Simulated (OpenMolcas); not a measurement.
**One shape, several levels: doublet GaCl−**

Wanted: a comparison of 4 runs (ROMP2/ANO-S-MB, ROMP2/ANO-S-VDZ, ROMP2/ANO-S-VDZP, ROMP2/ANO-S-VTZP) of doublet GaCl−. 

Program for the calculation: OpenMolcas 26.06.

## Step 1: The molecule

GaCl−: 2 atoms, total charge -1, spin state doublet. SMILES of the parent species: `[Cl][Ga]`. The shape comes from GFN2-xTB, which is rough for such elements, and wasn't checked as a minimum. That shape belongs to the parent species and isn't relaxed for this state.

Bond lengths: Cl1–Ga2 2.169 Å.

## Step 2: The energy at ROMP2/ANO-S-MB (run 1)

geom.xyz

```xyz
2

Cl     0.000000     0.000000     0.000000
Ga     0.000000     0.000000     2.168600
```

job.inp

```
>>> EXPORT MOLCAS_PRINT=2

&gateway
 coord=geom.xyz
 basis=ANO-S-MB
 group=NoSym

&seward

&scf
 uhf
 charge=-1
 spin=2
 prorbitals=0

&rasscf
 fileorb=$Project.UnaOrb
 spin=2
 nactel=1 0 0
 inactive=24
 ras2=1
 outorbitals=Canonical
 orblisting=Nothing

&caspt2
 ipea=0.0
 frozen=14
```

Started as:

```console
$ export MOLCAS_MEM=1860
$ pymolcas job.inp > job.log
```

Output:

```text
--- Start Module: gateway ---
[...]
--- Stop Module: gateway /rc=_RC_ALL_IS_WELL_ ---
[...]
      Basis functions           27
[...]
       Convergence after  18 Iterations
[...]
::    Total SCF energy                              -2382.7777584054
[...]
      Total spin, S                                     0.5011320658
[...]
--- Start Module: rasscf ---
[...]
      Number of active orbitals                  1
[...]
      Spin quantum number                      0.5
[...]
      Active orbitals                            1
[...]
      Number of CSFs                             1
[...]
      Number of root(s) required                 1
[...]
      Convergence after  7 iterations
[...]
      printout of CI-coefficients larger than  0.05 for root  1
      energy=   -2382.777464
      conf/sym  1     Coeff  Weight
             1  u   1.00000 1.00000
      Natural orbitals and occupation numbers for root  1
      sym 1:   1.000000
      ************************************************************************************************************************
      *                                                    Final results                                                     *
[...]
::    RASSCF root number  1 Total energy:  -2382.77746432
[...]
      Total electronic charge=   49.000000
      Total            charge=   -1.000000
[...]
      Dipole Moment (debye):
      Origin of the operator (angstrom)=    0.0000    0.0000    1.4387
                   X= -1.2253E-09               Y= -3.4578E-10               Z= -3.4850E-01           Total=  3.4850E-01
      Center of Charge (angstrom)
[...]
--- Stop Module: rasscf /rc=_RC_ALL_IS_WELL_ ---
--- Start Module: caspt2 ---
[...]
 ###    WARNING: User changed nr of frozen orbitals.                         ###
 ###############################################################################
[...]
      E2 (Variational):          -0.0139890980
      Total energy:           -2382.7914534215
[...]
      Reference weight:           0.98622
[...]
::    CASPT2 Root  1     Total energy:  -2382.79145342
[...]
--- Stop Module: caspt2 /rc=_RC_ALL_IS_WELL_ ---
[...]
```

Run time: 3.3 s. Hardware: 1 thread of Arm Neoverse V1, shared host; peak memory 0.37 GiB.

## Step 3: A single-point energy at ROMP2/ANO-S-VDZ (run 2)

geom.xyz is that of step 2.

job.input

```
* ClGa ROMP2

&GATEWAY
 COORD=geom.xyz
 BASIS=ANO-S-VDZ
 GROUP=NoSym

&SEWARD

&SCF
 UHF
 CHARGE=-1
 SPIN=2
 PRORBITALS=0

&RASSCF
 FILEORB=$Project.UnaOrb
 SPIN=2
 NACTEL=1 0 0
 INACTIVE=24
 RAS2=1
 OUTORBITALS=Canonical
 ORBLISTING=Nothing

&CASPT2
 IPEA=0.0
 FROZEN=14
```

Started as:

```console
$ export MOLCAS_MEM=1860
$ pymolcas job.input > job.log
```

Output:

```text
--- Start Module: gateway ---
[...]
--- Stop Module: gateway /rc=_RC_ALL_IS_WELL_ ---
[...]
      Basis functions           35
[...]
       Convergence after  21 Iterations
[...]
::    Total SCF energy                              -2382.8226095263
[...]
      Total spin, S                                     0.5017058747
[...]
--- Start Module: rasscf ---
[...]
      Number of active orbitals                  1
[...]
      Spin quantum number                      0.5
[...]
      Active orbitals                            1
[...]
      Number of CSFs                             1
[...]
      Number of root(s) required                 1
[...]
      Convergence after  8 iterations
[...]
      printout of CI-coefficients larger than  0.05 for root  1
      energy=   -2382.822098
      conf/sym  1     Coeff  Weight
             1  u   1.00000 1.00000
      Natural orbitals and occupation numbers for root  1
      sym 1:   1.000000
      ************************************************************************************************************************
      *                                                    Final results                                                     *
[...]
::    RASSCF root number  1 Total energy:  -2382.82209768
[...]
      Total electronic charge=   49.000000
      Total            charge=   -1.000000
[...]
      Dipole Moment (debye):
      Origin of the operator (angstrom)=    0.0000    0.0000    1.4387
                   X=  1.5841E-13               Y= -2.4381E-13               Z=  4.6185E-02           Total=  4.6185E-02
      Center of Charge (angstrom)
[...]
--- Stop Module: rasscf /rc=_RC_ALL_IS_WELL_ ---
--- Start Module: caspt2 ---
[...]
 ###    WARNING: User changed nr of frozen orbitals.                         ###
 ###############################################################################
[...]
      E2 (Variational):          -0.0701822765
      Total energy:           -2382.8922799584
[...]
      Reference weight:           0.95748
[...]
::    CASPT2 Root  1     Total energy:  -2382.89227996
[...]
--- Stop Module: caspt2 /rc=_RC_ALL_IS_WELL_ ---
[...]
```

Wall time 3.6 s (1 thread of Arm Neoverse V1, shared host); peak memory 0.37 GiB.

Run 3 isn't shown in full; the table further down has it.

## Step 4: A single-point energy at ROMP2/ANO-S-VTZP (run 4)

geom.xyz is that of step 3.

job.inp

```
>>> EXPORT MOLCAS_PRINT=2

&gateway
  coord=geom.xyz
  basis=ANO-S-VTZP
  group=NoSym

&seward

&scf
  uhf
  charge=-1
  spin=2
  prorbitals=0

&rasscf
  fileorb=$Project.UnaOrb
  spin=2
  nactel=1 0 0
  inactive=24
  ras2=1
  outorbitals=Canonical
  orblisting=Nothing

&caspt2
  ipea=0.0
  frozen=14
```

Started as:

```console
$ export MOLCAS_MEM=1860
$ pymolcas job.inp > job.log
```

Output:

```text
--- Start Module: gateway ---
[...]
--- Stop Module: gateway /rc=_RC_ALL_IS_WELL_ ---
[...]
      Basis functions           63
[...]
       Convergence after  23 Iterations
[...]
::    Total SCF energy                              -2382.8479798686
[...]
      Total spin, S                                     0.5065340007
[...]
--- Start Module: rasscf ---
[...]
      Number of active orbitals                  1
[...]
      Spin quantum number                      0.5
[...]
      Active orbitals                            1
[...]
      Number of CSFs                             1
[...]
      Number of root(s) required                 1
[...]
      Convergence after 10 iterations
[...]
      printout of CI-coefficients larger than  0.05 for root  1
      energy=   -2382.845770
      conf/sym  1     Coeff  Weight
             1  u   1.00000 1.00000
      Natural orbitals and occupation numbers for root  1
      sym 1:   1.000000
      ************************************************************************************************************************
      *                                                    Final results                                                     *
[...]
::    RASSCF root number  1 Total energy:  -2382.84577048
[...]
      Total electronic charge=   49.000000
      Total            charge=   -1.000000
[...]
      Dipole Moment (debye):
      Origin of the operator (angstrom)=    0.0000    0.0000    1.4387
                   X=  2.8089E-08               Y=  1.4631E-07               Z= -1.4556E+00           Total=  1.4556E+00
      Center of Charge (angstrom)
[...]
--- Stop Module: rasscf /rc=_RC_ALL_IS_WELL_ ---
[...]
--- Start Module: caspt2 ---
[...]
 ###    WARNING: User changed nr of frozen orbitals.                         ###
 ###############################################################################
[...]
      E2 (Variational):          -0.2784352349
      Total energy:           -2383.1242057123
[...]
      Reference weight:           0.88776
[...]
::    CASPT2 Root  1     Total energy:  -2383.12420571
[...]
--- Stop Module: caspt2 /rc=_RC_ALL_IS_WELL_ ---
[...]
```

Run time: 5.7 s. Hardware: 1 thread of Arm Neoverse V1, shared host; peak memory 0.4 GiB.

## Step 5: All runs side by side

```tsv
run	level	energy (Eh)	wall time
1	ROMP2/ANO-S-MB	-2382.791453	3.3 s
2	ROMP2/ANO-S-VDZ	-2382.892280	3.6 s
3	ROMP2/ANO-S-VDZP	-2383.055119	4.5 s
4	ROMP2/ANO-S-VTZP	-2383.124206	5.7 s
```

## Step 6: Results

```
           quantity           value
run 4: total energy  -2383.12421 Eh
```

In words: In run 1 the basis is minimal, so the values are rough. All runs together took 17 s, the longest 5.7 s.
